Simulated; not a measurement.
# MgSc2Br: from a guess to a relaxed structure, part 2 of 2

Where does this trial cell of MgSc2Br go when cell and atoms are let free?

DFT PBE, scalar-relativistic, plane waves, PAW.

### 4 Spin check on a coarse mesh

Contents of input.yaml:

```yaml
crystal:
  lattice:
    - [5.4262683616, 0.0, 0.0]
    - [-2.7131341808, 4.6992862489, 0.0]
    - [0.0, 0.0, 5.6586268188]
  atoms:
    - { symbol: Mg, position: [0.0, 0.0, 0.0] }
    - { symbol: Sc, position: [0.3333333333, 0.6666666667, 0.0], spin: 1.0 }
    - { symbol: Sc, position: [0.6666666667, 0.3333333333, 0.0], spin: 1.0 }
    - { symbol: Br, position: [0.0, 0.0, 0.5] }
basis:
  ecutwfc: 420
kpoints:
  mp_grid: { grid: [6, 6, 4] }
hamiltonian:
  xc: pbe
scf:
  occupations: { method: gaussian, width: 0.1 }
  lower_state_search: "off"
output:
  forces: true
  stress: true
  eigenvalues: true
  populations: true
magnetization:
  spin_polarized: true
```

On the command line:

```bash
$ dft run input.yaml --threads 1 --pin off --max-ram 2560MiB --backend cpu --events-out ev --progress --plain --runs-dir out
```

The log of the run, shortened:

```text
[...]
SCF converged after 46 iterations
Magnetization: 0.0722 μB (19.5361 up, 19.4639 down)
Absolute magnetization: 0.0727 μB (∫|ρ↑−ρ↓|, with the PAW one-centre terms)
Spin contamination: 0.0000 ħ² per cell (⟨S²⟩ above its minimum at these occupations)
Per-site moments (μB) at R_I (Å): [(0.0011244231295375296, 1.1670917813775001), (0.022806724970968414, 1.2923037184471373), (0.022806724970968417, 1.2923037184471373), (-0.0002107527277363878, 1.1670917813775001)]
Free energy (F): -8976.810997 eV
[...]
E sigma→0 (E₀):  -8976.791782 eV
Entropy (-TS):   -0.038430 eV (-9.607 meV/atom)
Fermi energy:    4.520390 eV
[...]
--- Forces (eV/Å), atoms counted from 1 ---
  atom   1  Mg    -0.00000000    -0.00000000     0.00000000
  atom   2  Sc    -0.00000000     0.00000000     0.00000000
  atom   3  Sc     0.00000000     0.00000000     0.00000000
  atom   4  Br    -0.00000000    -0.00000000     0.00000000
[...]
--- Stress (GPa, compression-positive) ---
        0.208478      -0.000000      -0.000000
       -0.000000       0.208478      -0.000000
        0.000000      -0.000000       0.041789
  P = ⅓ Tr σ = 0.1529 GPa (1.529 kbar)
--- Band table (eV; the first three rows and the last of 42) ---
  k-point 0 ↑: bands = ["-70.9041", "-45.9269", "-45.8800", "-37.6891", "-37.6456", "-37.6456", "-24.9005", "-24.8548", "-24.4528", "-24.4528", "-24.2540", "-24.2540", "-10.9284", "0.1328", "0.4212", "1.0554", "1.0554", "4.3908", "4.4274", "4.4274", "4.9194", "4.9194", "5.0001", "5.0001", "5.8006"]
[...]
--- Löwdin populations: 4 sites ---
  site symbol       q [e]    m [muB]
     0     Mg      9.0470    -0.0012
     1     Sc     10.9076     0.0334
     2     Sc     10.9076     0.0334
     3     Br      7.6222    -0.0005
  spilling = 0.013218 (of n_electrons = 39.000000)
```

It took 79 s on 1 thread of Arm Neoverse N1, shared host; peak memory 0.46 GiB.

By site:

```csv
atom,Löwdin electrons
Mg1,9.05
Sc2,10.91
Sc3,10.91
Br4,7.62
```

The Löwdin counts miss 0.52 of the 39 electrons, which the atomic orbitals do not span, so they are no charges.

The same cell is solved with trial moments on Sc. The largest site moment that stays is 0.02 μB and the cell's total 0.07 μB. The workflow keeps spin only above 0.25 μB on a site, so the next run goes without spin.

### 5 Full relaxation

The end of the coarse run is made exact in the group found at a tolerance of 0.06 Å and reduced to its primitive cell.

Contents of input.yaml:

```yaml
crystal:
  lattice:
    - [5.4262683616, 0.0, 0.0]
    - [-2.7131341808, 4.6992862489, 0.0]
    - [0.0, 0.0, 5.6586268188]
  atoms:
    - { symbol: Mg, position: [0.0, 0.0, 0.0] }
    - { symbol: Sc, position: [0.3333333333, 0.6666666667, 0.0] }
    - { symbol: Sc, position: [0.6666666667, 0.3333333333, 0.0] }
    - { symbol: Br, position: [0.0, 0.0, 0.5] }
basis:
  ecutwfc: 420
kpoints:
  mp_grid: { grid: [12, 12, 8] }
hamiltonian:
  xc: pbe
scf:
  occupations: { method: gaussian, width: 0.1 }
output:
  forces: true
  stress: true
  eigenvalues: true
relax:
  adjacent_minimum: "off"
  f_tol: 0.01
  max_steps: 80
  cell: { stress_tol: 0.05 }
```

On the command line:

```bash
$ dft run input.yaml --threads 1 --pin off --max-ram 2560MiB --backend cpu --events-out ev --progress --plain --runs-dir out
```

The log of the run, shortened:

```text
Warning: RAYON_NUM_THREADS=1 ignored (pool sized by the plan → 1); use --threads N
[...]
Pseudopotentials: kind: paw
Pseudopotential: Mg, paw, valence charge 10, recommended cutoff 420 eV (normal), Mg.paw
Pseudopotential: Sc, paw, valence charge 11, recommended cutoff 420 eV (normal), Sc.paw
Pseudopotential: Br, paw, valence charge 7, recommended cutoff 420 eV (normal), Br.paw
Functional definition: PBE
[...]
Crystal: 4 atoms, lattice volume = 144.293 Å³
Basis set: ecut = 420 eV, 2773 PW (Γ), exchange–correlation on 80×80×80 points (8 copies of the dense FFT grid, shifted against one another)
Bands: 24, of which v1, the nominal top of the filled ones, is band 20 counted from 1 (19 counted from 0)
Symmetry: 24 space group operations
Space group: P6/mmm (ITA 191), of the structure as read, at distance tolerance 5.2e-5 Å
k-points: 95 of 1152
[...]
--- Stress (GPa, compression-positive) ---
        0.029974       0.000000      -0.000000
       -0.000000       0.029974      -0.000000
       -0.000000      -0.000000       0.004387
  P = ⅓ Tr σ = 0.0214 GPa (0.214 kbar)
--- Band table (eV; the first three rows and the last of 95) ---
[... band rows left out ...]
[...]
--- Relaxed structure (2 steps of the walk, 2 accepted, 1 SCFs on fresh bases) ---
  F+E_penalty+E_count = -8976.80451626 eV   max|allowed force component| = 4.395e-17 eV/Å   (the final SCF, on the basis selected at the relaxed cell)
  cell:  # Å, volume = 144.8925 Å³
    - [5.437008165865394, 1.0626552886290399e-33, 0.0]
    - [-2.718504082932697, 4.7085871922228675, 5.751790471366459e-35]
    - [0.0, 6.925995586036126e-35, 5.6597238608022185]
  atoms:
    - { symbol: Mg, position: [4.0321162868011815e-36, -1.7076440285999053e-35, 0.0] }
    - { symbol: Sc, position: [0.3333333333333333, 0.6666666666666667, 1.3363823550460978e-51] }
    - { symbol: Sc, position: [0.6666666666666667, 0.33333333333333337, 0.0] }
    - { symbol: Br, position: [-6.716566815207569e-35, 2.3907016400398676e-35, 0.5] }
```

It took 1.8 min on 1 thread of Arm Neoverse N1, shared host; peak memory 0.57 GiB.

Step by step:

| step | E - E(step 1) (eV/cell) | largest force component (eV/Å) | pressure (GPa) | volume (Å³) |
| --- | --- | --- | --- | --- |
| 1 | 0.0000 | 0.0000 | 0.13 | 144.29 |
| 2 | -0.0003 | 0.0000 | 0.02 | 144.89 |
| 3 | -0.0004 | 0.0000 | 0.02 | 144.89 |

Step 1 is the start. Step 3 repeats the geometry before it on a plane-wave basis chosen anew for that cell, so its energy need not be comparable with the rows above.

|  | before | after | change |
| --- | --- | --- | --- |
| a (Å) | 5.426 | 5.437 | +0.2 % |
| b (Å) | 5.426 | 5.437 | +0.2 % |
| c (Å) | 5.659 | 5.660 | 0.0 % |
| volume (Å³/atom) | 36.07 | 36.22 | +0.4 % |
| shortest distance (Å) | 2.829 | 2.830 | 0.0 % |
| space group (0.01 Å) | P6/mmm | P6/mmm | same |

Forces and stress were held to the start's 24 operations: a distortion of lower symmetry was not tested.

### 6 Changing settings: accuracy medium, ecutwfc left out

Edit input.yaml of step 5 so:

```diff
@@ -10,4 +10,2 @@
     - { symbol: Br, position: [0.0, 0.0, 0.5] }
-basis:
-  ecutwfc: 420
 kpoints:
@@ -20,4 +18,4 @@
   forces: true
+  eigenvalues: true
   stress: true
-  eigenvalues: true
 relax:
@@ -27 +25,2 @@
   cell: { stress_tol: 0.05 }
+accuracy: medium
```

On the command line:

```bash
$ dft run input.yaml --threads 1 --pin off --max-ram 2560MiB --backend cpu --events-out ev --progress --plain --runs-dir out
```

The log of the run, shortened:

```text
Warning: RAYON_NUM_THREADS=1 ignored (pool sized by the plan → 1); use --threads N
[...]
Pseudopotentials: kind: paw
Pseudopotential: Mg, paw, valence charge 10, recommended cutoff 420 eV (normal), Mg.paw
Pseudopotential: Sc, paw, valence charge 11, recommended cutoff 420 eV (normal), Sc.paw
Pseudopotential: Br, paw, valence charge 7, recommended cutoff 420 eV (normal), Br.paw
Functional definition: PBE
[...]
Crystal: 4 atoms, lattice volume = 144.293 Å³
Basis set: ecut = 420 eV, 2773 PW (Γ), exchange–correlation on 80×80×80 points (8 copies of the dense FFT grid, shifted against one another)
Bands: 24, of which v1, the nominal top of the filled ones, is band 20 counted from 1 (19 counted from 0)
Symmetry: 24 space group operations
Space group: P6/mmm (ITA 191), of the structure as read, at distance tolerance 5.2e-5 Å
k-points: 95 of 1152
[...]
--- Stress (GPa, compression-positive) ---
        0.029974       0.000000      -0.000000
       -0.000000       0.029974      -0.000000
       -0.000000      -0.000000       0.004387
  P = ⅓ Tr σ = 0.0214 GPa (0.214 kbar)
--- Band table (eV; the first three rows and the last of 95) ---
[... band rows left out ...]
[...]
--- Relaxed structure (2 steps of the walk, 2 accepted, 1 SCFs on fresh bases) ---
  F+E_penalty+E_count = -8976.80451626 eV   max|allowed force component| = 4.395e-17 eV/Å   (the final SCF, on the basis selected at the relaxed cell)
  cell:  # Å, volume = 144.8925 Å³
    - [5.437008165865394, 1.0626552886290399e-33, 0.0]
    - [-2.718504082932697, 4.7085871922228675, 5.751790471366459e-35]
    - [0.0, 6.925995586036126e-35, 5.6597238608022185]
  atoms:
    - { symbol: Mg, position: [4.0321162868011815e-36, -1.7076440285999053e-35, 0.0] }
    - { symbol: Sc, position: [0.3333333333333333, 0.6666666666666667, 1.3363823550460978e-51] }
    - { symbol: Sc, position: [0.6666666666666667, 0.33333333333333337, 0.0] }
    - { symbol: Br, position: [-6.716566815207569e-35, 2.3907016400398676e-35, 0.5] }
```

Run time: 1.8 min. Hardware: 1 thread of Arm Neoverse N1, shared host; peak memory 0.57 GiB.

```csv
run,ending,energy change,pressure (GPa),gap (eV),force (eV/Å),cycles,time
step 5,converged,0,0.0,0.00,0.00,-,1.8 min
variant,converged,0.0 meV/atom,0.0,0.00,0.00,-,1.8 min
```

The changed keys (accuracy and ecutwfc) make no visible difference here (energy 0.0 meV/atom).

### 7 Summary of results

This closing draws on all 2 parts. Changes of volume or cell count from the first structure of part 1.

```
                              quantity                                                                       value
symmetry at the end (tolerance 0.05 Å)                                                space group P6/mmm (No. 191)
                     conventional cell  a = 5.437 Å, b = 5.437 Å, c = 5.660 Å, α = 90.00°, β = 90.00°, γ = 120.00°
                                volume                                                               36.22 Å³/atom
              energy over the elements                                                               +0.46 eV/atom
                       gap on the mesh                                                                none (metal)
```

**Reading.** The space group P6/mmm (No. 191) is kept, and the volume per atom grows by 48.8 % from the first guess. With a positive formation energy it can't be a ground state. No finished test with a distortion of lower symmetry is shown, so the end may be a saddle point. A spin-polarised run here lost its starting moments, which speaks against magnetism, though one start doesn't rule it out. Other magnetic orders were not searched.
